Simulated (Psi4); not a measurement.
# GaHClF (SMILES [F][GaH][Cl]): a chain of runs, part 2 of 2

Psi4 1.11. The steps go on from the part before.

### 4 The excited states at TD-wB97X-D/def2-SVP (density fitting, save jk yes) (run 3)

File input.inp:

```
memory 1600 mb

molecule {
  0 1
  F     -1.703373     0.079453     0.313605
  Ga    -0.002567     0.180508    -0.064429
  Cl     1.103429    -1.583929     0.384161
  H      0.600356     1.462193    -0.671214
}

set basis def2-SVP
set save_jk true

from psi4.driver.procrouting.response.scf_response import tdscf_excitations
e, wfn = energy('wb97x-d', return_wfn=True)
states = tdscf_excitations(wfn, states=4, tda=False)
```

Run with:

```bash
$ psi4 -i input.inp -o input.out -n 1
```

input.out:

```text
Psi4 1.11 release

   => Loading Basis Set <=

    Name: DEF2-SVP
    Role: ORBITAL
    Keyword: BASIS

   => WB97X-D: Empirical Dispersion <=

    Chai and Head-Gordon Dispersion Correction

        s6 =       1.000000

         ---------------------------------------------------------
                                   SCF
                              RKS Reference
                        1 Threads,   1525 MiB Core
         ---------------------------------------------------------

  ==> Geometry <==

    Molecular point group: c1
    Full point group: C1

    Geometry (in Angstrom), charge = 0, multiplicity = 1:

       Center              X                  Y                   Z               Mass
    ------------   -----------------  -----------------  -----------------  -----------------
         F           -1.757064411453     0.401997281994     0.198396636779    18.998403162730
         GA          -0.056258411453     0.503052281994    -0.179637363221    68.925573500000
         CL           1.049737588547    -1.261384718006     0.268952636779    34.968852682000
         H            0.546664588547     1.784737281994    -0.786422363221     1.007825032230

  Running in c1 symmetry.

  Rotational constants: A =      0.52941  B =      0.11138  C =      0.09202 [cm^-1]
  Rotational constants: A =  15871.20176  B =   3339.13576  C =   2758.72807 [MHz]
  Nuclear repulsion =  255.389356115393468

  Charge       = 0
  Multiplicity = 1
  Electrons    = 58
  Nalpha       = 29
  Nbeta        = 29

  ==> Algorithm <==

  SCF Algorithm Type is DF.
  DIIS enabled.
  MOM disabled.
  Fractional occupation disabled.
  Guess Type is SAD.
  Energy threshold   = 1.00e-06
  Density threshold  = 1.00e-06
  Integral threshold = 1.00e-12

  ==> Primary Basis <==

  Basis Set: DEF2-SVP
    Blend: DEF2-SVP
    Number of shells: 29
    Number of basis functions: 69
    Number of Cartesian functions: 74
    Spherical Harmonics?: true
    Max angular momentum: 2

  ==> DFT Potential <==

   => LibXC <=

    Version 7.1.2

   => Composite Functional: WB97X-D <=

    wB97X-D Hyb-GGA Exchange-Correlation Functional

    Deriv               =              1
    GGA                 =           TRUE
    Meta                =          FALSE

    Exchange Hybrid     =           TRUE
    MP2 Hybrid          =          FALSE

   => Exchange-Correlation Functionals <=

    1.0000   wB97X-D range-separated functional

   => Exact (HF) Exchange <=

    0.7780            HF,LR [omega = 0.2000]
    0.2220               HF

   => LibXC Density Thresholds  <==

    XC_HYB_GGA_XC_WB97X_D:  1.00E-14

   => Molecular Quadrature <=

    Radial Scheme          =       TREUTLER
    Pruning Scheme         =           NONE
    Nuclear Scheme         =       TREUTLER

    Blocking Scheme        =         OCTREE
    BS radius alpha        =              1
    Pruning alpha          =              1
    Radial Points          =             75
    Spherical Points       =            302
    Total Points           =          86641
    Total Blocks           =            726
    Max Points             =            256
    Max Functions          =             67
    Weights Tolerance      =       1.00E-15

   => Loading Basis Set <=

    Name: (DEF2-SVP AUX)
    Role: JKFIT
    Keyword: DF_BASIS_SCF

  ==> Integral Setup <==

  DFHelper Memory: AOs need 0.053 GiB; user supplied 0.990 GiB.
  SCF_SUBTYPE=INCORE selected. In-core MEM_DF algorithm will be used.
  Using in-core AOs.

  ==> MemDFJK: Density-Fitted J/K Matrices <==

    J tasked:                   Yes
    K tasked:                   Yes
    wK tasked:                  Yes
    Omega:                2.000E-01
    Memory [MiB]:              1013
    Algorithm:                 Core
    Schwarz Cutoff:           1E-12
    Mask sparsity (%):       3.6127
    Fitting Condition:        1E-10

   => Auxiliary Basis Set <=

  Basis Set: (DEF2-SVP AUX)
    Blend: DEF2-UNIVERSAL-JKFIT
    Number of shells: 129
    Number of basis functions: 489
    Number of Cartesian functions: 639
    Spherical Harmonics?: true
    Max angular momentum: 5

  Cached 100.0% of DFT collocation blocks in 0.128 [GiB].

  Minimum eigenvalue in the overlap matrix is 2.7825496941E-02.
  Reciprocal condition number of the overlap matrix is 8.2726428396E-03.
    Using symmetric orthogonalization.

  ==> Pre-Iterations <==

  SCF Guess: Superposition of Atomic Densities via on-the-fly atomic UHF (no occupation information).

   -------------------------
    Irrep   Nso     Nmo
   -------------------------
     A         69      69
   -------------------------
    Total      69      69
   -------------------------

  ==> Iterations <==

                           Total Energy        Delta E     RMS |[F,P]|

   @DF-RKS iter SAD: -2481.37868232917526   -2.48138e+03   0.00000e+00
   @DF-RKS iter   1: -2483.52621488241994   -2.14753e+00   3.57115e-02 DIIS/ADIIS
   @DF-RKS iter   2: -2475.85685516392141    7.66936e+00   1.03483e-01 ADIIS
   @DF-RKS iter   3: -2484.83280155740522   -8.97595e+00   1.89697e-02 DIIS/ADIIS
   @DF-RKS iter   4: -2485.14873214103864   -3.15931e-01   1.10933e-03 DIIS/ADIIS
   @DF-RKS iter   5: -2485.15012235402719   -1.39021e-03   1.38599e-04 DIIS/ADIIS
   @DF-RKS iter   6: -2485.15016958514207   -4.72311e-05   9.76518e-05 DIIS
   @DF-RKS iter   7: -2485.15018659643283   -1.70113e-05   2.88337e-05 DIIS
   @DF-RKS iter   8: -2485.15018864596550   -2.04953e-06   6.19010e-06 DIIS
   @DF-RKS iter   9: -2485.15018888371424   -2.37749e-07   1.76458e-06 DIIS
   @DF-RKS iter  10: -2485.15018890149531   -1.77811e-08   5.16842e-07 DIIS
  Energy and wave function converged.

  ==> Post-Iterations <==

   Electrons on quadrature grid:
      Ntotal   =   57.9999832253 ; deviation = -1.677e-05

    Orbital Energies [Eh]
    ---------------------

    Doubly Occupied:

       1A   -372.825081     2A   -101.676856     3A    -46.118109
       4A    -40.863323     5A    -40.859193     6A    -40.858392
       7A    -24.777814     8A     -9.584242     9A     -7.335406
      10A     -7.330192    11A     -7.329264    12A     -5.667066
      13A     -3.951234    14A     -3.942298    15A     -3.939651
      16A     -1.221049    17A     -0.997277    18A     -0.988458
      19A     -0.985690    20A     -0.985226    21A     -0.977386
      22A     -0.902506    23A     -0.579483    24A     -0.494326
      25A     -0.489884    26A     -0.483955    27A     -0.435364
      28A     -0.418183    29A     -0.407296

    Virtual:

      30A      0.010339    31A      0.037243    32A      0.111410
      33A      0.163979    34A      0.199917    35A      0.309035
      36A      0.314911    37A      0.363171    38A      0.400091
      39A      0.454143    40A      0.492875    41A      0.516923
      42A      0.591755    43A      0.705610    44A      0.796803
      45A      0.869128    46A      0.877522    47A      0.902818
      48A      0.952518    49A      0.978211    50A      1.058764
      51A      1.096222    52A      1.323510    53A      1.361085
      54A      1.364831    55A      1.446912    56A      1.623039
      57A      1.715347    58A      1.819295    59A      1.865042
      60A      2.070865    61A      2.074148    62A      2.097434
      63A      2.193476    64A      2.482193    65A      3.195884
      66A      3.203513    67A      3.221432    68A      3.257553
      69A      3.584905

    Final Occupation by Irrep:
              A
    DOCC [    29 ]
    NA   [    29 ]
    NB   [    29 ]

  @DF-RKS Final Energy: -2485.15018890149531

   => Energetics <=

    Nuclear Repulsion Energy =            255.3893561153934684
    One-Electron Energy =               -3968.1308897549652102
    Two-Electron Energy =                1312.1110987232143543
    DFT Exchange-Correlation Energy =     -84.5191184327532596
    Empirical Dispersion Energy =          -0.0006355523849568
    VV10 Nonlocal Energy =                  0.0000000000000000
    Total Energy =                      -2485.1501889014957669

Computation Completed

Properties will be evaluated at   0.000000,   0.000000,   0.000000 [a0]

Properties computed using the SCF density matrix

 Multipole Moments:

 ------------------------------------------------------------------------------------
     Multipole            Electronic (a.u.)      Nuclear  (a.u.)        Total (a.u.)
 ------------------------------------------------------------------------------------

 L = 1.  Multiply by 2.5417464519 to convert [e a0] to [Debye]
 Dipole X            :         -1.1046332            1.5771902            0.4725570
 Dipole Y            :          1.4342838           -0.8432084            0.5910754
 Dipole Z            :         -0.3235137            0.0048829           -0.3186308
 Magnitude           :                                                    0.8211004

 ------------------------------------------------------------------------------------

	total time  =          3 seconds =       0.05 minutes

******************************************************************************************
**********                               WARNING                                **********
**********       The names of excited state variables changed between 1.5       **********
**********     and 1.6. For a quick solution, remove the symmetry specifier     **********
**********   from the variable name. For full details, see 'Notes on Psivars'   **********
**********                        in the documentation.                         **********
******************************************************************************************

         ---------------------------------------------------------
                         TDSCF excitation energies
         ---------------------------------------------------------

  ==> Options <==

     Residual threshold  : 1.0000e-04
     Initial guess       : denominators
     Reference           : RHF
     Solver type         : RPA (Hamiltonian)

  ==> Requested Excitations <==

      4 singlet states with A symmetry

  ==> Seeking the lowest 4 singlet states with A symmetry

                        Generalized Hamiltonian Solver

  ==> Options <==

    Max number of iterations        = 60
    Eigenvector tolerance           = 1.0000e-04
    Max number of expansion vectors = 800

  => Iterations <=
                              Max[D[value]]     Max[|R|]   # vectors
  HamiltonianSolver iter   1:   2.72628e-01  1.30809e-01     16
  HamiltonianSolver iter   2:   4.76933e-03  3.52576e-02     24
  HamiltonianSolver iter   3:   2.34219e-04  1.06006e-02     32
  HamiltonianSolver iter   4:   1.48578e-05  2.38204e-03     40
  HamiltonianSolver iter   5:   1.25589e-06  5.32747e-04     48
  HamiltonianSolver iter   6:   4.54589e-08  1.18802e-04     54
  HamiltonianSolver iter   7:   1.87879e-09  7.03136e-05     56      Converged

******************************************************************************************
**********                               WARNING                                **********
**********  Length-gauge rotatory strengths are **NOT** gauge-origin invariant  **********
******************************************************************************************

                                    Excitation Energy         Total Energy        Oscillator Strength             Rotatory Strength
     #   Sym: GS->ES (Trans)        au              eV              au          au (length)    au (velocity)    au (length)    au (velocity)
    ---- -------------------- --------------- --------------- --------------- --------------- --------------- --------------- ---------------
     1        A->A (1 A)       0.24134         6.56726        -2484.90885      0.0053          0.0067         -0.0000         -0.0000
     2        A->A (1 A)       0.26287         7.15303        -2484.88732      0.0056          0.0049          0.0000          0.0001
     3        A->A (1 A)       0.26418         7.18882        -2484.88600      0.0167          0.0085         -0.0000         -0.0000
     4        A->A (1 A)       0.26773         7.28519        -2484.88246      0.0358          0.0449         -0.0000         -0.0000

Contributing excitations and de-excitations
Only contributions with abs(coeff) > 1.00e-01 will be printed:

Excited State    1 (1 A):   0.24134 au   188.79 nm f = 0.0053
  Sums of squares: Xssq =  1.000346e+00; Yssq =  3.463367e-04; Xssq - Yssq =  1.000000e+00
     29a  ->  30a    -0.992699 (98.545%)

Excited State    2 (1 A):   0.26287 au   173.33 nm f = 0.0056
  Sums of squares: Xssq =  1.000558e+00; Yssq =  5.577891e-04; Xssq - Yssq =  1.000000e+00
     27a  ->  30a     0.988245 (97.663%)

Excited State    3 (1 A):   0.26418 au   172.47 nm f = 0.0167
  Sums of squares: Xssq =  1.001419e+00; Yssq =  1.419087e-03; Xssq - Yssq =  1.000000e+00
     27a  ->  31a    -0.304164 ( 9.252%)
     28a  ->  30a     0.851769 (72.551%)
     29a  ->  31a    -0.401255 (16.101%)

Excited State    4 (1 A):   0.26773 au   170.19 nm f = 0.0358
  Sums of squares: Xssq =  1.001559e+00; Yssq =  1.558846e-03; Xssq - Yssq =  1.000000e+00
     25a  ->  31a     0.103803 ( 1.078%)
     28a  ->  30a     0.414941 (17.218%)
     29a  ->  31a     0.880954 (77.608%)
     29a  ->  32a    -0.158503 ( 2.512%)

******************************************************************************************
**********                               WARNING                                **********
**********       The names of excited state variables changed between 1.5       **********
**********     and 1.6. For a quick solution, remove the symmetry specifier     **********
**********   from the variable name. For full details, see 'Notes on Psivars'   **********
**********                        in the documentation.                         **********
******************************************************************************************

    Psi4 run time: 0:00:09.11
```

It took 11 s on 1 thread of Intel Xeon Platinum 8488C (Sapphire Rapids), shared host; peak memory 0.4 GiB.

The roots found:

| excited state | energy (eV) | strength | label |
| --- | --- | --- | --- |
| 1 | 6.567 | 0.0053 | A 1 |
| 2 | 7.153 | 0.0056 | A 1 |
| 3 | 7.189 | 0.0168 | A 1 |
| 4 | 7.285 | 0.0358 | A 1 |

### 5 Summary of results

This closing draws on all 2 parts.

| quantity | value |
| --- | --- |
| run 1, wB97X-D/def2-SVP: total energy at the end | -2485.15019 Eh |
| run 1, wB97X-D/def2-SVP: dipole moment | 2.09 D |
| run 1, wB97X-D/def2-SVP: HOMO energy | -11.08 eV |
| run 1, wB97X-D/def2-SVP: LUMO energy | 0.28 eV |
| run 1, wB97X-D/def2-SVP: HOMO–LUMO gap | 11.36 eV |
| run 1, wB97X-D/def2-SVP: dispersion energy | -1.67 kJ/mol |
| run 2, wB97X-D/def2-SVP: lowest harmonic wavenumber | 174 cm⁻¹ |
| run 2, wB97X-D/def2-SVP: highest harmonic wavenumber | 2106 cm⁻¹ |
| run 2, wB97X-D/def2-SVP: zero-point energy | 27.2 kJ/mol |
| run 2, wB97X-D/def2-SVP: ideal-gas entropy at 600 K (symmetry number 1 as used) | 81.2 cal/(mol K) |
| run 3, TD-wB97X-D/def2-SVP: ground-state or mean-field energy | -2485.15019 Eh |
| run 3, TD-wB97X-D/def2-SVP: dipole moment (wB97X-D Kohn–Sham density) | 2.09 D |
| run 3, TD-wB97X-D/def2-SVP: HOMO energy (wB97X-D Kohn–Sham orbitals) | -11.08 eV |
| run 3, TD-wB97X-D/def2-SVP: LUMO energy (wB97X-D Kohn–Sham orbitals) | 0.28 eV |
| run 3, TD-wB97X-D/def2-SVP: HOMO–LUMO gap (wB97X-D Kohn–Sham orbitals) | 11.36 eV |
| run 3, TD-wB97X-D/def2-SVP: dispersion energy | -1.67 kJ/mol |
| run 3, TD-wB97X-D/def2-SVP: lowest excitation energy | 6.57 eV |

**Reading.** The optimisation (run 1, wB97X-D/def2-SVP) took 7 steps and changed the energy by -0.201 eV. All 6 modes (run 2, wB97X-D/def2-SVP) are real, so the shape is a minimum at this level. The brightest of the 4 transitions from the ground state lies at 7.29 eV (170 nm, f = 0.036); the lowest, at 6.57 eV, has f = 0.005. The basis has no diffuse functions, so Rydberg states are missing or pushed up, and the true lowest state may lie lower.
